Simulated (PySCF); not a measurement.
# CH8B2N2: spin-spin couplings at several levels of theory

How much do the spin-spin couplings of CH8B2N2 (`BN(C)BN`) depend on the level of theory, and what does each level cost?

Programs: PySCF 2.14.0, with density-fitted response routines of our own. Each step states its level of theory. These are calculated values for one molecule in the gas phase, unless marked as measured. Atoms count from 0, in the outputs and in this text.

## (1) Starting geometry

13 atoms, charge 0, multiplicity 1; geometry from: GFN2-xTB. The atoms were then displaced at random by about 0.01 Å, so the start is not that level's minimum.

Bonds of the start (Å): B0–N1 1.36, N1–C2 1.46, N1–B3 1.48, B3–N4 1.38, B0–H5 1.19, B0–H6 1.19, C2–H7 1.11, C2–H8 1.07, C2–H9 1.08, B3–H10 1.15, N4–H11 1.00, N4–H12 0.98.

## (2) Geometry optimisation at PBE0-D3(BJ)/def2-SVP

The job: settings as JSON, then the geometry in Å.

```
{"job": {"xc": "PBE0", "basis": "def2-SVP", "d3": "d3bj", "grid": 1, "shake": 0.01, "kind": "geom"}, "charge": 0, "multiplicity": 1}
B     -1.180580     1.447260     0.259370
N     -0.376000     0.361150     0.072730
C     -0.938510    -0.981900     0.171910
B      1.073030     0.493260    -0.215560
N      1.845970    -0.633750    -0.396920
H     -2.344100     1.318120     0.490660
H     -0.744660     2.547880     0.168700
H     -0.406630    -1.530030     0.975750
H     -0.785960    -1.521760    -0.737260
H     -1.985710    -0.939240     0.412170
H      1.512820     1.548980    -0.289940
H      1.532770    -1.577320    -0.330920
H      2.803380    -0.549540    -0.591020
```

Command:

```sh
$ OMP_NUM_THREADS=1 python probes_run.py task.json out
```

This one command runs all jobs of the session in turn.

The log of the run:

```text
step   0  E = -201.82190561  max force = 0.041118
step   1  E = -201.82884226  max force = 0.005596
step   2  E = -201.82900646  max force = 0.001507
step   3  E = -201.82900383  max force = 0.001678
step   4  E = -201.82902332  max force = 0.000451
step   5  E = -201.82902525  max force = 0.000400
optimisation converged
```

Run time: 19 s. Hardware: 1 thread of Arm Neoverse V2, shared host; peak memory 0.46 GiB.

Along the way:

| step | energy from step 0 (eV) | largest force component (eV/Å) |
| --- | --- | --- |
| 0 | 0.0000 | 2.1144 |
| 1 | -0.1888 | 0.2878 |
| 2 | -0.1932 | 0.0775 |
| 3 | -0.1932 | 0.0863 |
| 4 | -0.1937 | 0.0232 |
| 5 | -0.1937 | 0.0206 |

Close pairs (by a distance rule), those that changed most:

| bond | before (Å) | after (Å) | change (Å) |
| --- | --- | --- | --- |
| B3–H10 | 1.146 | 1.207 | +0.061 |
| B0–N1 | 1.364 | 1.407 | +0.043 |
| C2–H8 | 1.068 | 1.104 | +0.036 |
| N4–H12 | 0.981 | 1.010 | +0.029 |
| N1–B3 | 1.483 | 1.454 | -0.029 |
| C2–H9 | 1.075 | 1.098 | +0.023 |
| B3–N4 | 1.379 | 1.399 | +0.021 |
| B0–H6 | 1.187 | 1.208 | +0.020 |

The final coordinates are the input of the step that follows.

| at the end point | value |
| --- | --- |
| point group (found at 0.08 Å tolerance) | Cs |
| rotational constants (GHz, main isotopes) | 8.921, 3.938, 2.780 |
| dipole moment (D) | 3.35 |

## (3) Spin-spin couplings: LDA/pcJ-1

The job: settings as JSON, then the geometry in Å.

```
{"job": {"kind": "j", "xc": "LDA", "basis": "pcJ-1"}, "charge": 0, "multiplicity": 1}
B     -1.858086     1.205964     0.577591
N     -1.041425     0.078327     0.373146
C     -1.584030    -1.264172     0.479124
B      0.368327     0.231519     0.050690
N      1.197123    -0.876862    -0.156514
H     -3.030045     1.045493     0.843065
H     -1.381753     2.311747     0.485655
H     -1.085592    -1.838306     1.279089
H     -1.458298    -1.824874    -0.463438
H     -2.656948    -1.226624     0.708897
H      0.835425     1.340243    -0.040871
H      0.901131    -1.841868    -0.095799
H      2.176801    -0.768235    -0.376421
```

Level: LDA/pcJ-1 indirect spin-spin coupling, non-relativistic, gas phase.

The log of the run:

```text
coarse grid: 10344 points
cycle   1  E = -200.2358714175  dE =  1.555e-01  |g| = 5.734e-01  |ddm| = 2.701e+00
cycle   2  E = -200.1171457034  dE =  1.187e-01  |g| = 9.222e-01  |ddm| = 1.188e+00
cycle   3  E = -200.3100677484  dE = -1.929e-01  |g| = 1.839e-01  |ddm| = 7.869e-01
cycle   4  E = -200.3174878790  dE = -7.420e-03  |g| = 6.548e-02  |ddm| = 1.702e-01
cycle   5  E = -200.3183654378  dE = -8.776e-04  |g| = 2.233e-02  |ddm| = 4.499e-02
cycle   6  E = -200.3184671738  dE = -1.017e-04  |g| = 6.216e-03  |ddm| = 1.769e-02
cycle   7  E = -200.3184762602  dE = -9.086e-06  |g| = 1.314e-03  |ddm| = 5.444e-03
final grid: 98584 points
cycle   8  E = -200.3686756706  dE = -1.196e-04  |g| = 8.450e-03  |ddm| = 2.535e-02
cycle   9  E = -200.3686412643  dE =  3.441e-05  |g| = 1.461e-02  |ddm| = 1.391e-02
cycle  10  E = -200.3686882722  dE = -4.701e-05  |g| = 2.178e-03  |ddm| = 9.985e-03
cycle  11  E = -200.3686888454  dE = -5.732e-07  |g| = 1.506e-03  |ddm| = 2.231e-03
cycle  12  E = -200.3686893407  dE = -4.953e-07  |g| = 2.207e-04  |ddm| = 9.034e-04
cycle  13  E = -200.3686893522  dE = -1.148e-08  |g| = 6.509e-05  |ddm| = 1.977e-04
cycle  14  E = -200.3686893530  dE = -8.653e-10  |g| = 1.219e-05  |ddm| = 4.633e-05
converged SCF energy = -200.3686893530

Indirect spin-spin couplings (Hz)
  i      j    bonds     total        FC       PSO       DSO        SD
  0 B    1 N    1    -18.917   -22.023     3.535    -0.085    -0.344
  0 B    2 C    2      2.649     2.922    -0.177    -0.088    -0.008
  0 B    3 B    2      4.662     4.855    -0.131    -0.078     0.015
  0 B    4 N    3     -1.750    -1.460    -0.189     0.045    -0.146
  0 B    5 H    1    105.768   105.931    -1.174     0.640     0.370
  0 B    6 H    1    113.910   114.022    -1.154     0.626     0.416
  0 B    7 H    3      1.919     2.095     0.404    -0.557    -0.024
  0 B    8 H    3      2.139     2.311     0.419    -0.567    -0.024
  0 B    9 H    3      5.347     5.721    -0.352     0.032    -0.054
  0 B   10 H    3      3.977     4.172    -0.161    -0.010    -0.024
  1 N    2 C    1     -2.407    -1.694     0.035    -0.085    -0.663
  1 N    3 B    1    -17.846   -19.579     2.001    -0.117    -0.151
  1 N    4 N    2     -0.193     0.021    -0.237    -0.000     0.024
  1 N    5 H    2     -0.963    -1.559     0.543     0.058    -0.005
  1 N    6 H    2     -4.138    -4.760     0.555     0.055     0.012
  1 N    7 H    2      0.001     0.186    -0.248     0.064    -0.002
  1 N    8 H    2     -0.003     0.184    -0.248     0.064    -0.002
  1 N    9 H    2     -0.231    -0.173    -0.123     0.072    -0.006
  1 N   10 H    2     -6.500    -6.833     0.286     0.031     0.016
  1 N   11 H    3     -1.504    -1.634     0.096     0.018     0.016
  1 N   12 H    3     -3.130    -3.235    -0.091     0.215    -0.018
  2 C    3 B    2      1.520     1.636    -0.037    -0.046    -0.034
  2 C    4 N    3     -1.660    -1.689     0.035    -0.005    -0.002
  2 C    5 H    3     10.086    10.169    -0.078    -0.005         -
  2 C    6 H    3     10.414    10.477     0.367    -0.430         -
  2 C    7 H    1    103.947   102.399     0.822     0.727         -
  2 C    8 H    1    103.702   102.150     0.824     0.728         -
  2 C    9 H    1    110.635   109.324     0.609     0.703         -
  2 C   10 H    3      2.925     2.968     0.384    -0.427         -
  2 C   12 H    4      0.425     0.432     0.436    -0.443         -
  3 B    4 N    1    -23.926   -26.494     2.965    -0.087    -0.310
  3 B    5 H    3      5.945     6.007     0.426    -0.490     0.002
  3 B    6 H    3      5.636     5.736    -0.206     0.106    -0.000
  3 B    7 H    3      0.694     0.877    -0.052    -0.107    -0.024
  3 B    8 H    3      0.796     0.983    -0.067    -0.095    -0.025
  3 B    9 H    3      5.549     5.542     0.654    -0.662     0.015
  3 B   10 H    1    120.569   120.310    -1.144     1.036     0.367
  3 B   11 H    2     -0.441     0.781    -0.156    -0.917    -0.149
  3 B   12 H    2      3.014     4.252    -0.258    -0.868    -0.113
  4 N    5 H    4     -1.359    -1.366    -0.110     0.115     0.003
  4 N    6 H    4     -0.611    -0.591    -0.099     0.088    -0.008
  4 N    7 H    4     -0.196    -0.244     0.059    -0.045     0.035
  4 N    8 H    4     -0.243    -0.291     0.064    -0.051     0.035
  4 N    9 H    4     -0.952    -0.976    -0.134     0.147     0.010
  4 N   10 H    2     -7.369    -7.773     0.311     0.092     0.001
  4 N   11 H    1    -68.194   -64.723    -2.765    -0.258    -0.448
  4 N   12 H    1    -71.978   -68.628    -2.697    -0.226    -0.427
  5 H    6 H    2      8.281     8.324     1.777    -1.821         -
  5 H    7 H    4     -0.772    -0.636     0.934    -1.070         -
  5 H    8 H    4     -0.728    -0.593     0.967    -1.103         -
  5 H    9 H    4     -0.550    -0.609    -1.542     1.600         -
  5 H   10 H    4      0.381     0.482     1.054    -1.155         -
  5 H   12 H    5      0.393     0.490     1.203    -1.300         -
  6 H    7 H    4     -0.598    -0.480     1.356    -1.474         -
  6 H    8 H    4     -0.520    -0.403     1.365    -1.482         -
  6 H   10 H    4      0.599     0.560    -1.095     1.135         -
  7 H    8 H    2     -8.181    -8.298     2.393    -2.276         -
  7 H    9 H    2     -8.927    -8.969     2.430    -2.388         -
  7 H   10 H    4     -0.624    -0.505     1.240    -1.360         -
  8 H    9 H    2     -8.899    -8.939     2.423    -2.383         -
  8 H   10 H    4     -0.614    -0.494     1.240    -1.360         -
  9 H   10 H    4      0.183     0.266     1.557    -1.640         -
  9 H   11 H    5     -0.168    -0.125     1.039    -1.081         -
 10 H   11 H    3     10.733    11.024     2.790    -3.080         -
 10 H   12 H    3      4.148     4.461     0.231    -0.543         -
 11 H   12 H    2     -0.350    -1.053     6.090    -5.387         -
```

Wall time 14 s (1 thread of Arm Neoverse V2, shared host); peak memory 0.71 GiB.

A choice of the couplings up to four bonds, sorted by the number of bonds, with means over like pairs; isotopes 11B, 13C, 1H, 15N:

| pair | bonds | J (Hz) | Fermi contact (Hz) | dihedral (°) |
| --- | --- | --- | --- | --- |
| B3–H10 | 1 | 120.6 | 120.3 | – |
| B0–H5 | 1 | 109.8 | 110.0 | – |
| C2–H7 | 1 | 106.1 | 104.6 | – |
| N4–H11 | 1 | -70.1 | -66.7 | – |
| B3–N4 | 1 | -23.9 | -26.5 | – |
| B0–N1 | 1 | -18.9 | -22.0 | – |
| N1–B3 | 1 | -17.8 | -19.6 | – |
| N1–C2 | 1 | -2.4 | -1.7 | – |
| H7–H8 | 2 | -8.7 | -8.7 | – |
| H5–H6 | 2 | 8.3 | 8.3 | – |
| N4–H10 | 2 | -7.4 | -7.8 | – |
| N1–H10 | 2 | -6.5 | -6.8 | – |
| B0–B3 | 2 | 4.7 | 4.9 | – |
| B0–C2 | 2 | 2.6 | 2.9 | – |
| N1–H5 | 2 | -2.6 | -3.2 | – |
| C2–B3 | 2 | 1.5 | 1.6 | – |
| B3–H11 | 2 | 1.3 | 2.5 | – |
| C2–H5 | 3 | 10.2 | 10.3 | – |
| H10–H11 | 3 | 7.4 | 7.7 | – |
| B3–H5 | 3 | 5.8 | 5.9 | – |
| B0–H10 | 3 | 4.0 | 4.2 | 0 |
| B0–H7 | 3 | 3.1 | 3.4 | – |
| C2–H10 | 3 | 2.9 | 3.0 | -180 |
| B3–H7 | 3 | 2.3 | 2.5 | – |
| N1–H11 | 3 | -2.3 | -2.4 | – |
| B0–N4 | 3 | -1.8 | -1.5 | -180 |

The spin-dipole term was solved for some atoms only; pairs without it lack that part.

Quadrupole couplings from the field gradients of the same density:

| atom | isotope | eQq/h (MHz) | η |
| --- | --- | --- | --- |
| B0 | 11B | 3.930 | 0.18 |
| B3 | 11B | 3.017 | 0.27 |
| N4 | 14N | -2.921 | 0.63 |
| N1 | 14N | 2.049 | 0.18 |

## (4) J couplings: PBE/pcJ-1

Settings changed since step 3:

```diff
@@ -1,2 +1,2 @@
-{"job": {"kind": "j", "xc": "LDA", "basis": "pcJ-1"}, "charge": 0, "multiplicity": 1}
+{"job": {"kind": "j", "xc": "PBE", "basis": "pcJ-1"}, "charge": 0, "multiplicity": 1}
 B     -1.858086     1.205964     0.577591
```

Method: PBE/pcJ-1 indirect spin-spin coupling, non-relativistic, gas phase.

The log of the run:

```text
coarse grid: 10344 points
cycle   1  E = -201.8390820857  dE =  1.750e-01  |g| = 5.536e-01  |ddm| = 2.705e+00
cycle   2  E = -201.7333580611  dE =  1.057e-01  |g| = 8.831e-01  |ddm| = 1.160e+00
cycle   3  E = -201.9102404782  dE = -1.769e-01  |g| = 1.696e-01  |ddm| = 7.556e-01
cycle   4  E = -201.9170452645  dE = -6.805e-03  |g| = 4.838e-02  |ddm| = 1.513e-01
cycle   5  E = -201.9174838236  dE = -4.386e-04  |g| = 2.036e-02  |ddm| = 3.555e-02
cycle   6  E = -201.9175677050  dE = -8.388e-05  |g| = 5.851e-03  |ddm| = 1.636e-02
cycle   7  E = -201.9175759519  dE = -8.247e-06  |g| = 1.095e-03  |ddm| = 5.153e-03
final grid: 98584 points
cycle   8  E = -201.9497876854  dE = -1.018e-04  |g| = 1.566e-02  |ddm| = 3.196e-02
cycle   9  E = -201.9496520021  dE =  1.357e-04  |g| = 2.914e-02  |ddm| = 3.018e-02
cycle  10  E = -201.9498416419  dE = -1.896e-04  |g| = 3.557e-03  |ddm| = 1.993e-02
cycle  11  E = -201.9498446626  dE = -3.021e-06  |g| = 7.509e-04  |ddm| = 2.687e-03
cycle  12  E = -201.9498447277  dE = -6.510e-08  |g| = 4.392e-04  |ddm| = 6.681e-04
cycle  13  E = -201.9498447737  dE = -4.601e-08  |g| = 1.079e-04  |ddm| = 3.833e-04
cycle  14  E = -201.9498447761  dE = -2.431e-09  |g| = 2.646e-05  |ddm| = 8.183e-05
cycle  15  E = -201.9498447763  dE = -1.613e-10  |g| = 3.854e-06  |ddm| = 2.351e-05
converged SCF energy = -201.9498447763

Indirect spin-spin couplings (Hz)
  i      j    bonds     total        FC       PSO       DSO        SD
  0 B    1 N    1    -23.041   -25.916     3.363    -0.085    -0.403
  0 B    2 C    2      1.769     2.027    -0.157    -0.088    -0.014
  0 B    3 B    2      3.996     4.178    -0.118    -0.078     0.014
  0 B    4 N    3     -1.955    -1.661    -0.179     0.045    -0.159
  0 B    5 H    1    128.161   128.242    -1.140     0.634     0.425
  0 B    6 H    1    137.589   137.615    -1.121     0.620     0.476
  0 B    7 H    3      3.134     3.303     0.414    -0.557    -0.026
  0 B    8 H    3      3.350     3.514     0.428    -0.567    -0.026
  0 B    9 H    3      5.671     6.031    -0.337     0.033    -0.056
  0 B   10 H    3      3.912     4.104    -0.159    -0.010    -0.024
  0 B   11 H    4     -0.190    -0.203     0.480    -0.477     0.010
  0 B   12 H    4      0.241     0.235     0.510    -0.501    -0.004
  1 N    2 C    1     -5.196    -4.526     0.112    -0.085    -0.697
  1 N    3 B    1    -21.611   -23.277     1.935    -0.117    -0.152
  1 N    4 N    2     -0.006     0.204    -0.223    -0.000     0.014
  1 N    5 H    2     -0.837    -1.413     0.526     0.058    -0.008
  1 N    6 H    2     -4.283    -4.879     0.534     0.055     0.007
  1 N    7 H    2      0.206     0.383    -0.236     0.065    -0.005
  1 N    8 H    2      0.197     0.374    -0.236     0.064    -0.006
  1 N    9 H    2     -0.064    -0.010    -0.118     0.072    -0.008
  1 N   10 H    2     -6.949    -7.273     0.278     0.031     0.015
  1 N   11 H    3     -1.547    -1.669     0.090     0.018     0.014
  1 N   12 H    3     -3.497    -3.606    -0.090     0.215    -0.016
  2 C    3 B    2      1.005     1.122    -0.028    -0.046    -0.043
  2 C    4 N    3     -1.775    -1.796     0.028    -0.005    -0.002
  2 C    5 H    3     10.214    10.292    -0.074    -0.004         -
  2 C    6 H    3     11.613    11.674     0.368    -0.430         -
  2 C    7 H    1    125.740   124.284     0.736     0.721         -
  2 C    8 H    1    125.491   124.031     0.737     0.722         -
  2 C    9 H    1    132.829   131.590     0.543     0.695         -
  2 C   10 H    3      3.770     3.811     0.386    -0.427         -
  2 C   12 H    4      0.490     0.499     0.434    -0.443         -
  3 B    4 N    1    -28.813   -31.201     2.834    -0.087    -0.359
  3 B    5 H    3      6.827     6.883     0.433    -0.490     0.000
  3 B    6 H    3      5.722     5.820    -0.205     0.106     0.002
  3 B    7 H    3      1.073     1.254    -0.049    -0.106    -0.026
  3 B    8 H    3      1.171     1.356    -0.064    -0.095    -0.027
  3 B    9 H    3      6.464     6.456     0.656    -0.663     0.014
  3 B   10 H    1    145.605   145.292    -1.131     1.029     0.416
  3 B   11 H    2     -0.901     0.304    -0.130    -0.918    -0.157
  3 B   12 H    2      2.924     4.131    -0.222    -0.869    -0.117
  4 N    5 H    4     -1.378    -1.382    -0.113     0.115     0.002
  4 N    6 H    4     -0.538    -0.519    -0.097     0.088    -0.009
  4 N    7 H    4     -0.201    -0.249     0.056    -0.046     0.037
  4 N    8 H    4     -0.245    -0.292     0.060    -0.051     0.038
  4 N    9 H    4     -0.940    -0.965    -0.134     0.147     0.012
  4 N   10 H    2     -7.646    -8.035     0.302     0.092    -0.005
  4 N   11 H    1    -77.200   -73.826    -2.713    -0.257    -0.404
  4 N   12 H    1    -81.015   -77.724    -2.678    -0.226    -0.386
  5 H    6 H    2      9.271     9.319     1.779    -1.827         -
  5 H    7 H    4     -0.981    -0.848     0.938    -1.071         -
  5 H    8 H    4     -0.927    -0.794     0.971    -1.104         -
  5 H    9 H    4     -0.543    -0.601    -1.543     1.601         -
  5 H   10 H    4      0.438     0.539     1.055    -1.156         -
  5 H   12 H    5      0.546     0.639     1.207    -1.300         -
  6 H    7 H    4     -0.856    -0.741     1.360    -1.474         -
  6 H    8 H    4     -0.753    -0.639     1.369    -1.483         -
  6 H   10 H    4      0.699     0.659    -1.096     1.135         -
  7 H    8 H    2    -11.401   -11.515     2.400    -2.285         -
  7 H    9 H    2    -12.544   -12.585     2.439    -2.397         -
  7 H   10 H    4     -0.806    -0.689     1.243    -1.360         -
  8 H    9 H    2    -12.524   -12.565     2.432    -2.392         -
  8 H   10 H    4     -0.789    -0.670     1.243    -1.361         -
  9 H   10 H    4      0.256     0.337     1.561    -1.641         -
  9 H   11 H    5     -0.181    -0.140     1.040    -1.080         -
 10 H   11 H    3     13.372    13.659     2.797    -3.084         -
 10 H   12 H    3      4.672     4.981     0.237    -0.545         -
 11 H   12 H    2     -0.841    -1.593     6.154    -5.402         -
```

Wall time 22 s (1 thread of Arm Neoverse V2, shared host); peak memory 0.77 GiB.

Key values: J(B3,H10) 145.6 Hz, J(B0,H5) 132.9 Hz, J(C2,H7) 128.0 Hz (means over like pairs).

[end of part 1 of 4]
